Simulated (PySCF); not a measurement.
# TeCl: the SCF solver's settings

The same problem is solved with other solver options, one edit a run.

Computed with PySCF 2.14.0. Level: method and basis as typed in the scripts.

5 further runs of the same task are left out: 1 for a known fault of the program, 4 that didn't finish.

### 1 Starting geometry

TeCl: 2 atoms, charge 0, spin multiplicity 2.

Bond lengths: Te1–Cl2 2.290 Å.

### 2 The base run

File input.py:

```python
from pyscf import gto, scf, mp

mol = gto.M(
    atom='Te 0 0 0; Cl 0 0 2.29',
    basis='x2c-svpall',
    charge=0,
    spin=1,
    verbose=4,
)
mf = scf.UHF(mol)
mf = mf.sfx2c1e()
mf.kernel()
mp.MP2(mf, frozen=23).kernel()
mf.dip_moment()
print('orbital energies (hartree):', [e[max(0, n-3):n+3].round(4) for e, n in zip(mf.mo_energy, mol.nelec)])
```

The run is started by

```sh
$ OMP_NUM_THREADS=1 python input.py
```

Its log is not repeated here.

In short: E(SCF) = -7251.033385 Eh, 12 cycles, E(MP2) − E(SCF) = -0.22234 Eh, ⟨S²⟩ = 0.759, μ = 2.00 D (of the SCF density).

The bond length is a typed value, not an optimised one.

### 3 Level shift 1 hartree

Variant 1 changes level shift: none → 1 hartree.

Changes to input.py since step 2:

```diff
@@ -11,2 +11,3 @@
 mf = mf.sfx2c1e()
+mf.level_shift = 1.0
 mf.kernel()
```

The run is started by

```sh
$ OMP_NUM_THREADS=1 python input.py
```

Standard output, shortened:

```text
PySCF version 2.14.0

[INPUT] verbose = 4
[INPUT] num. atoms = 2
[INPUT] num. electrons = 69
[INPUT] charge = 0
[INPUT] spin (= nelec alpha-beta = 2S) = 1
[INPUT] symmetry False subgroup None
[INPUT] Mole.unit = angstrom
[INPUT] Symbol           X                Y                Z      unit          X                Y                Z       unit  Magmom
[INPUT]  1 Te     0.000000000000   0.000000000000   0.000000000000 AA    0.000000000000   0.000000000000   0.000000000000 Bohr   0.0
[INPUT]  2 Cl     0.000000000000   0.000000000000   2.290000000000 AA    0.000000000000   0.000000000000   4.327472825254 Bohr   0.0

nuclear repulsion = 204.27626832021
number of shells = 6
number of NR pGTOs = 141
number of NR cGTOs = 54
basis = x2c-svpall
ecp = {}

******** <class 'pyscf.x2c.sfx2c1e.sfX2C1eUHF'> ********
method = sfX2C1eUHF
initial guess = minao
damping factor = 0
level_shift factor = 1.0
DIIS = <class 'pyscf.scf.diis.CDIIS'>
diis_start_cycle = 1
diis_space = 8
diis_damp = 0
SCF conv_tol = 1e-09
SCF conv_tol_grad = None
SCF max_cycles = 50
direct_scf = True
direct_scf_tol = 1e-13
number electrons alpha = 35  beta = 34

******** <class 'pyscf.x2c.sfx2c1e.SpinFreeX2CHelper'> ********
approx = 1e
xuncontract = 1
Set gradient conv threshold to 3.16228e-05
init E= -7250.90539766626
[... the frontier-level lines of each cycle are left out ...]

cycle= 1 E= -7250.97634212011  delta_E= -0.0709  |g|= 0.255  |ddm|= 1.39
cycle= 2 E= -7251.01626686651  delta_E= -0.0399  |g|= 0.107  |ddm|= 0.218
cycle= 3 E= -7251.0252998818  delta_E= -0.00903  |g|= 0.063  |ddm|= 0.112
cycle= 4 E= -7251.02931846135  delta_E= -0.00402  |g|= 0.0382  |ddm|= 0.0797
cycle= 5 E= -7251.03114535425  delta_E= -0.00183  |g|= 0.0249  |ddm|= 0.0534
cycle= 6 E= -7251.03209526287  delta_E= -0.00095  |g|= 0.0174  |ddm|= 0.0364
cycle= 7 E= -7251.03268082914  delta_E= -0.000586  |g|= 0.0128  |ddm|= 0.0297
cycle= 8 E= -7251.03298006243  delta_E= -0.000299  |g|= 0.00983  |ddm|= 0.019
cycle= 9 E= -7251.03317800906  delta_E= -0.000198  |g|= 0.00731  |ddm|= 0.0163
cycle= 10 E= -7251.03327895569  delta_E= -0.000101  |g|= 0.0054  |ddm|= 0.0112
[... 6 lines of further cycles left out ...]
cycle= 17 E= -7251.03338456203  delta_E= -6.65e-07  |g|= 0.000449  |ddm|= 0.000899
cycle= 18 E= -7251.03338487763  delta_E= -3.16e-07  |g|= 0.00031  |ddm|= 0.000608
cycle= 19 E= -7251.03338502559  delta_E= -1.48e-07  |g|= 0.000212  |ddm|= 0.000408
cycle= 20 E= -7251.03338509528  delta_E= -6.97e-08  |g|= 0.000146  |ddm|= 0.000274
cycle= 21 E= -7251.03338512885  delta_E= -3.36e-08  |g|= 0.000101  |ddm|= 0.00019
cycle= 22 E= -7251.03338514536  delta_E= -1.65e-08  |g|= 7.11e-05  |ddm|= 0.000137
cycle= 23 E= -7251.03338515361  delta_E= -8.26e-09  |g|= 5.05e-05  |ddm|= 0.000102
cycle= 24 E= -7251.03338515788  delta_E= -4.26e-09  |g|= 3.59e-05  |ddm|= 8.08e-05
cycle= 25 E= -7251.03338515994  delta_E= -2.06e-09  |g|= 2.56e-05  |ddm|= 5.87e-05
cycle= 26 E= -7251.03338516091  delta_E= -9.77e-10  |g|= 1.8e-05  |ddm|= 4.2e-05
Extra cycle  E= -7251.03338516158  delta_E= -6.65e-10  |g|= 9.21e-06  |ddm|= 4.52e-05
converged SCF energy = -7251.03338516158  <S^2> = 0.75898314  2S+1 = 2.0089631

******** <class 'pyscf.mp.ump2.UMP2'> ********
nocc = (np.int64(12), np.int64(11)), nmo = (31, 31)
frozen orbitals 23
E(UMP2) = -7251.25573073411  E_corr = -0.222345572535419
E(SCS-UMP2) = -7251.24696305221  E_corr = -0.213577890633821
E_corr(same-spin) = -0.061427072779249
E_corr(oppo-spin) = -0.16091849975617
Dipole moment(X, Y, Z, Debye): -0.00000, -0.00000, -1.99542
orbital energies (hartree): [array([-0.4891, -0.3787, -0.3333,  0.0487,  0.3018,  0.4378]), array([-0.4862, -0.4683, -0.3169, -0.0169,  0.0655,  0.3202])]
```

Run time: 2 s. Hardware: 1 thread of Arm Neoverse V1, shared host.

Result: E(SCF) = -7251.033385 Eh (no change), 26 cycles, E(MP2) − E(SCF) = -0.22235 Eh, ⟨S²⟩ = 0.759, μ = 2.00 D (of the SCF density).

### 4 Initial guess 1e

Variant 2 changes initial guess: minao → 1e.

Changes to input.py since step 2:

```diff
@@ -11,2 +11,3 @@
 mf = mf.sfx2c1e()
+mf.init_guess = '1e'
 mf.kernel()
```

The run is started by

```sh
$ OMP_NUM_THREADS=1 python input.py
```

Standard output:

```text
[... 22 set-up lines left out, the same as in an earlier log ...]
initial guess = 1e
[... 1 set-up line left out, the same as in an earlier log ...]
level_shift factor = 0
[... 15 set-up lines left out, the same as in an earlier log ...]
Initial guess from hcore.
[... the frontier-level lines of each cycle are left out ...]
[... 1 set-up line left out, the same as in an earlier log ...]
[... 1 set-up line left out, the same as in an earlier log ...]
[... 1 set-up line left out, the same as in an earlier log ...]
init E= -7240.28184103022
cycle= 1 E= -7245.61082732176  delta_E= -5.33  |g|= 2.51  |ddm|= 14.4
cycle= 2 E= -7242.59245519373  delta_E= 3.02  |g|= 2.57  |ddm|= 14.1
cycle= 3 E= -7250.63722810559  delta_E= -8.04  |g|= 0.72  |ddm|= 9.73
cycle= 4 E= -7251.00728726894  delta_E= -0.37  |g|= 0.168  |ddm|= 1.08
cycle= 5 E= -7251.03048057995  delta_E= -0.0232  |g|= 0.0436  |ddm|= 0.273
cycle= 6 E= -7251.03314491182  delta_E= -0.00266  |g|= 0.0135  |ddm|= 0.124
cycle= 7 E= -7251.03335775242  delta_E= -0.000213  |g|= 0.00413  |ddm|= 0.0377
cycle= 8 E= -7251.03338242717  delta_E= -2.47e-05  |g|= 0.000963  |ddm|= 0.0126
cycle= 9 E= -7251.0333844805  delta_E= -2.05e-06  |g|= 0.000435  |ddm|= 0.00286
cycle= 10 E= -7251.0333850248  delta_E= -5.44e-07  |g|= 0.000176  |ddm|= 0.00173
cycle= 11 E= -7251.03338512439  delta_E= -9.96e-08  |g|= 7.9e-05  |ddm|= 0.000746
cycle= 12 E= -7251.03338514914  delta_E= -2.48e-08  |g|= 4.46e-05  |ddm|= 0.000373
cycle= 13 E= -7251.0333851603  delta_E= -1.12e-08  |g|= 1.72e-05  |ddm|= 0.000343
cycle= 14 E= -7251.03338516174  delta_E= -1.44e-09  |g|= 3.95e-06  |ddm|= 0.000148
cycle= 15 E= -7251.03338516177  delta_E= -3e-11  |g|= 1.3e-06  |ddm|= 2.07e-05
Extra cycle  E= -7251.03338516178  delta_E= -4.55e-12  |g|= 6.5e-07  |ddm|= 2.21e-06
converged SCF energy = -7251.03338516178  <S^2> = 0.75898283  2S+1 = 2.0089627

******** <class 'pyscf.mp.ump2.UMP2'> ********
nocc = (np.int64(12), np.int64(11)), nmo = (31, 31)
frozen orbitals 23
E(UMP2) = -7251.25572990548  E_corr = -0.222344743699704
E(SCS-UMP2) = -7251.2469623453  E_corr = -0.213577183523865
E_corr(same-spin) = -0.0614267410566691
E_corr(oppo-spin) = -0.160918002643035
Dipole moment(X, Y, Z, Debye): -0.00000, -0.00000, -1.99539
orbital energies (hartree): [array([-0.4891, -0.3787, -0.3333,  0.0487,  0.3018,  0.4378]), array([-0.4862, -0.4683, -0.3169, -0.0169,  0.0655,  0.3202])]
```

Run time: 1.8 s. Hardware: 1 thread of Arm Neoverse V1, shared host.

This run: E(SCF) = -7251.033385 Eh (no change), 15 cycles, E(MP2) − E(SCF) = -0.22234 Eh, ⟨S²⟩ = 0.759, μ = 2.00 D (of the SCF density).

### 5 Damping 0.8

Variant 3 changes damping: none → 0.8.

Changes to input.py since step 2:

```diff
@@ -11,2 +11,4 @@
 mf = mf.sfx2c1e()
+mf.damp = 0.8
+mf.diis_start_cycle = 8
 mf.kernel()
```

The run is started by

```sh
$ OMP_NUM_THREADS=1 python input.py
```

Standard output:

```text
[... 23 set-up lines left out, the same as in an earlier log ...]
damping factor = 0.8
[... 2 set-up lines left out, the same as in an earlier log ...]
diis_start_cycle = 8
[... 13 set-up lines left out, the same as in an earlier log ...]
init E= -7250.90539766626
[... the frontier-level lines of each cycle are left out ...]

cycle= 1 E= -7251.01655879814  delta_E= -0.111  |g|= 0.136  |ddm|= 1.39
cycle= 2 E= -7251.02216709929  delta_E= -0.00561  |g|= 0.106  |ddm|= 0.055
cycle= 3 E= -7251.02563712675  delta_E= -0.00347  |g|= 0.0842  |ddm|= 0.0425
cycle= 4 E= -7251.02787530321  delta_E= -0.00224  |g|= 0.0681  |ddm|= 0.0335
cycle= 5 E= -7251.02937211932  delta_E= -0.0015  |g|= 0.0559  |ddm|= 0.027
cycle= 6 E= -7251.03040480161  delta_E= -0.00103  |g|= 0.0465  |ddm|= 0.0221
cycle= 7 E= -7251.03113631523  delta_E= -0.000732  |g|= 0.0391  |ddm|= 0.0183
cycle= 8 E= -7251.03292865475  delta_E= -0.00179  |g|= 0.0139  |ddm|= 0.0752
cycle= 9 E= -7251.03325517219  delta_E= -0.000327  |g|= 0.00668  |ddm|= 0.0292
cycle= 10 E= -7251.03334981972  delta_E= -9.46e-05  |g|= 0.0032  |ddm|= 0.0174
cycle= 11 E= -7251.03337915097  delta_E= -2.93e-05  |g|= 0.0013  |ddm|= 0.0108
cycle= 12 E= -7251.03338459297  delta_E= -5.44e-06  |g|= 0.000406  |ddm|= 0.00562
cycle= 13 E= -7251.03338496284  delta_E= -3.7e-07  |g|= 0.000184  |ddm|= 0.00132
cycle= 14 E= -7251.03338508694  delta_E= -1.24e-07  |g|= 0.000109  |ddm|= 0.000792
cycle= 15 E= -7251.03338515636  delta_E= -6.94e-08  |g|= 3.46e-05  |ddm|= 0.00091
cycle= 16 E= -7251.03338516154  delta_E= -5.18e-09  |g|= 8.04e-06  |ddm|= 0.000264
cycle= 17 E= -7251.03338516177  delta_E= -2.27e-10  |g|= 2.38e-06  |ddm|= 5.35e-05
Extra cycle  E= -7251.03338516177  delta_E= -3.64e-12  |g|= 1.3e-06  |ddm|= 5.48e-06
converged SCF energy = -7251.03338516177  <S^2> = 0.75898304  2S+1 = 2.008963

******** <class 'pyscf.mp.ump2.UMP2'> ********
nocc = (np.int64(12), np.int64(11)), nmo = (31, 31)
frozen orbitals 23
E(UMP2) = -7251.2557299317  E_corr = -0.222344769928018
E(SCS-UMP2) = -7251.24696236282  E_corr = -0.213577201049899
E_corr(same-spin) = -0.0614267571504493
E_corr(oppo-spin) = -0.160918012777569
Dipole moment(X, Y, Z, Debye): -0.00000, -0.00000, -1.99539
orbital energies (hartree): [array([-0.4891, -0.3787, -0.3333,  0.0487,  0.3018,  0.4378]), array([-0.4862, -0.4683, -0.3169, -0.0169,  0.0655,  0.3202])]
```

It took 1.8 s on 1 thread of Arm Neoverse V1, shared host.

This run: E(SCF) = -7251.033385 Eh (no change), 17 cycles, E(MP2) − E(SCF) = -0.22234 Eh, ⟨S²⟩ = 0.759, μ = 2.00 D (of the SCF density).

The script also starts DIIS later, which adds to the count of cycles.

### 6 DIIS space off

Variant 4 changes DIIS space: default → off.

Changes to input.py since step 2:

```diff
@@ -11,2 +11,3 @@
 mf = mf.sfx2c1e()
+mf.diis = False
 mf.kernel()
```

The run is started by

```sh
$ OMP_NUM_THREADS=1 python input.py
```

Standard output:

```text
[... 25 set-up lines left out, the same as in an earlier log ...]
DIIS disabled
[... 11 set-up lines left out, the same as in an earlier log ...]
init E= -7250.90539766626
[... the frontier-level lines of each cycle are left out ...]

cycle= 1 E= -7251.01655879814  delta_E= -0.111  |g|= 0.136  |ddm|= 1.39
cycle= 2 E= -7251.03069432191  delta_E= -0.0141  |g|= 0.0483  |ddm|= 0.263
cycle= 3 E= -7251.03276459893  delta_E= -0.00207  |g|= 0.0216  |ddm|= 0.0944
cycle= 4 E= -7251.03320781406  delta_E= -0.000443  |g|= 0.0091  |ddm|= 0.0458
cycle= 5 E= -7251.03332631222  delta_E= -0.000118  |g|= 0.00497  |ddm|= 0.0196
cycle= 6 E= -7251.03336398471  delta_E= -3.77e-05  |g|= 0.00256  |ddm|= 0.011
cycle= 7 E= -7251.03337707231  delta_E= -1.31e-05  |g|= 0.00155  |ddm|= 0.00553
cycle= 8 E= -7251.03338191338  delta_E= -4.84e-06  |g|= 0.000916  |ddm|= 0.00339
cycle= 9 E= -7251.03338378405  delta_E= -1.87e-06  |g|= 0.000582  |ddm|= 0.00195
cycle= 10 E= -7251.03338454032  delta_E= -7.56e-07  |g|= 0.000374  |ddm|= 0.00126
cycle= 11 E= -7251.03338486211  delta_E= -3.22e-07  |g|= 0.000251  |ddm|= 0.000802
cycle= 12 E= -7251.03338500756  delta_E= -1.45e-07  |g|= 0.000173  |ddm|= 0.000547
cycle= 13 E= -7251.03338507779  delta_E= -7.02e-08  |g|= 0.000123  |ddm|= 0.00038
cycle= 14 E= -7251.03338511397  delta_E= -3.62e-08  |g|= 9.05e-05  |ddm|= 0.000277
cycle= 15 E= -7251.03338513368  delta_E= -1.97e-08  |g|= 6.8e-05  |ddm|= 0.000206
cycle= 16 E= -7251.0333851449  delta_E= -1.12e-08  |g|= 5.19e-05  |ddm|= 0.000157
cycle= 17 E= -7251.0333851515  delta_E= -6.6e-09  |g|= 4.01e-05  |ddm|= 0.000121
cycle= 18 E= -7251.03338515548  delta_E= -3.97e-09  |g|= 3.13e-05  |ddm|= 9.48e-05
cycle= 19 E= -7251.03338515789  delta_E= -2.41e-09  |g|= 2.45e-05  |ddm|= 7.44e-05
cycle= 20 E= -7251.03338515937  delta_E= -1.48e-09  |g|= 1.92e-05  |ddm|= 5.86e-05
cycle= 21 E= -7251.03338516029  delta_E= -9.2e-10  |g|= 1.51e-05  |ddm|= 4.62e-05
Extra cycle  E= -7251.03338516085  delta_E= -5.62e-10  |g|= 1.19e-05  |ddm|= 3.65e-05
converged SCF energy = -7251.03338516085  <S^2> = 0.75897998  2S+1 = 2.0089599

******** <class 'pyscf.mp.ump2.UMP2'> ********
nocc = (np.int64(12), np.int64(11)), nmo = (31, 31)
frozen orbitals 23
E(UMP2) = -7251.25572987426  E_corr = -0.222344713409572
E(SCS-UMP2) = -7251.24696233327  E_corr = -0.213577172415659
E_corr(same-spin) = -0.0614267119336474
E_corr(oppo-spin) = -0.160918001475925
Dipole moment(X, Y, Z, Debye): -0.00000, -0.00000, -1.99541
orbital energies (hartree): [array([-0.4891, -0.3787, -0.3333,  0.0487,  0.3018,  0.4378]), array([-0.4862, -0.4682, -0.3169, -0.0169,  0.0655,  0.3202])]
```

Wall time 1.9 s (1 thread of Arm Neoverse V1, shared host).

This run: E(SCF) = -7251.033385 Eh (no change), 21 cycles, E(MP2) − E(SCF) = -0.22234 Eh, ⟨S²⟩ = 0.759, μ = 2.00 D (of the SCF density).

### 7 Convergence threshold 1e-16 hartree

Variant 5 changes convergence threshold: default → 1e-16 hartree.

Changes to input.py since step 2:

```diff
@@ -11,2 +11,3 @@
 mf = mf.sfx2c1e()
+mf.conv_tol = 1e-16
 mf.kernel()
```

The run is started by

```sh
$ OMP_NUM_THREADS=1 python input.py
```

Standard output:

```text
[... 29 set-up lines left out, the same as in an earlier log ...]
SCF conv_tol = 1e-16
[... 9 set-up lines left out, the same as in an earlier log ...]
Set gradient conv threshold to 1e-08
init E= -7250.90539766626
[... the frontier-level lines of each cycle are left out ...]

cycle= 1 E= -7251.01655879814  delta_E= -0.111  |g|= 0.136  |ddm|= 1.39
cycle= 2 E= -7251.03069432191  delta_E= -0.0141  |g|= 0.0483  |ddm|= 0.263
cycle= 3 E= -7251.03273767868  delta_E= -0.00204  |g|= 0.0172  |ddm|= 0.0792
cycle= 4 E= -7251.03326593827  delta_E= -0.000528  |g|= 0.00582  |ddm|= 0.0458
cycle= 5 E= -7251.03335134765  delta_E= -8.54e-05  |g|= 0.00308  |ddm|= 0.0154
cycle= 6 E= -7251.03338181699  delta_E= -3.05e-05  |g|= 0.00101  |ddm|= 0.0125
cycle= 7 E= -7251.03338476434  delta_E= -2.95e-06  |g|= 0.000277  |ddm|= 0.00428
cycle= 8 E= -7251.03338499308  delta_E= -2.29e-07  |g|= 0.000163  |ddm|= 0.001
cycle= 9 E= -7251.03338511519  delta_E= -1.22e-07  |g|= 8.66e-05  |ddm|= 0.000876
cycle= 10 E= -7251.03338515874  delta_E= -4.36e-08  |g|= 2.46e-05  |ddm|= 0.000728
cycle= 11 E= -7251.0333851617  delta_E= -2.95e-09  |g|= 5.46e-06  |ddm|= 0.000213
cycle= 12 E= -7251.03338516177  delta_E= -7.28e-11  |g|= 1.91e-06  |ddm|= 2.92e-05
cycle= 13 E= -7251.03338516178  delta_E= -1.64e-11  |g|= 7.35e-07  |ddm|= 8.06e-06
cycle= 14 E= -7251.03338516178  delta_E= 1.82e-12  |g|= 1.77e-07  |ddm|= 3.23e-06
cycle= 15 E= -7251.03338516178  delta_E= 3.64e-12  |g|= 4.09e-08  |ddm|= 5.34e-07
cycle= 16 E= -7251.03338516178  delta_E= -3.64e-12  |g|= 2.4e-08  |ddm|= 7.01e-08
cycle= 17 E= -7251.03338516178  delta_E= 3.64e-12  |g|= 1.37e-08  |ddm|= 5.68e-08
cycle= 18 E= -7251.03338516178  delta_E=    0  |g|= 9.69e-09  |ddm|= 1.95e-08
Extra cycle  E= -7251.03338516178  delta_E= 9.09e-13  |g|= 5.05e-09  |ddm|= 2.02e-08
converged SCF energy = -7251.03338516178  <S^2> = 0.75898285  2S+1 = 2.0089628

******** <class 'pyscf.mp.ump2.UMP2'> ********
nocc = (np.int64(12), np.int64(11)), nmo = (31, 31)
frozen orbitals 23
E(UMP2) = -7251.25572991987  E_corr = -0.222344758089619
E(SCS-UMP2) = -7251.24696235726  E_corr = -0.213577195479955
E_corr(same-spin) = -0.0614267471856782
E_corr(oppo-spin) = -0.160918010903941
Dipole moment(X, Y, Z, Debye): -0.00000, -0.00000, -1.99539
orbital energies (hartree): [array([-0.4891, -0.3787, -0.3333,  0.0487,  0.3018,  0.4378]), array([-0.4862, -0.4683, -0.3169, -0.0169,  0.0655,  0.3202])]
```

Wall time 1.8 s (1 thread of Arm Neoverse V1, shared host).

Result: E(SCF) = -7251.033385 Eh (no change), 18 cycles, E(MP2) − E(SCF) = -0.22234 Eh, ⟨S²⟩ = 0.759, μ = 2.00 D (of the SCF density).

### 8 Side by side

```
                                run  E(SCF) (hartree)  from base (eV)  cycles  gap, α spin (eV)  SCF dipole (D)                           after the SCF
                               base      -7251.033385               0      12             10.39            2.00  MP2 correlation -6.050 eV, core frozen
              level shift 1 hartree      -7251.033385          0.0000      26             10.39            2.00  MP2 correlation -6.050 eV, core frozen
                   initial guess 1e      -7251.033385          0.0000      15             10.39            2.00  MP2 correlation -6.050 eV, core frozen
                        damping 0.8      -7251.033385          0.0000      17             10.39            2.00  MP2 correlation -6.050 eV, core frozen
                     DIIS space off      -7251.033385          0.0000      21             10.39            2.00  MP2 correlation -6.050 eV, core frozen
convergence threshold 1e-16 hartree      -7251.033385          0.0000      18             10.39            2.00  MP2 correlation -6.050 eV, core frozen
```

Wall time on 1 thread of Arm Neoverse V1, shared host, start-up included: base 1.8 s; level shift 1 hartree 2 s; initial guess 1e 1.8 s; damping 0.8 1.8 s; DIIS space off 1.9 s; convergence threshold 1e-16 hartree 1.8 s.

Distance from each run's final energy (log10 hartree) by cycle:

```
                                run  cycle 1  cycle 2  cycle 3  cycle 5  cycle 8  cycle 12
                               base     -1.8     -2.6     -3.2     -4.5     -6.8     -11.0
              level shift 1 hartree     -1.2     -1.8     -2.1     -2.6     -3.4      -4.6
                   initial guess 1e      0.7      0.9     -0.4     -2.5     -5.6      -7.9
                        damping 0.8     -1.8     -2.0     -2.1     -2.4     -3.3      -6.2
                     DIIS space off     -1.8     -2.6     -3.2     -4.2     -5.5      -6.8
convergence threshold 1e-16 hartree     -1.8     -2.6     -3.2     -4.5     -6.8     -11.0
```

**Reading.** No change of the SCF energy comes from level shift 1 hartree or initial guess 1e or damping 0.8 or DIIS space off or convergence threshold 1e-16 hartree. The base needs 12 cycles and the run with level shift 1 hartree needs 26.
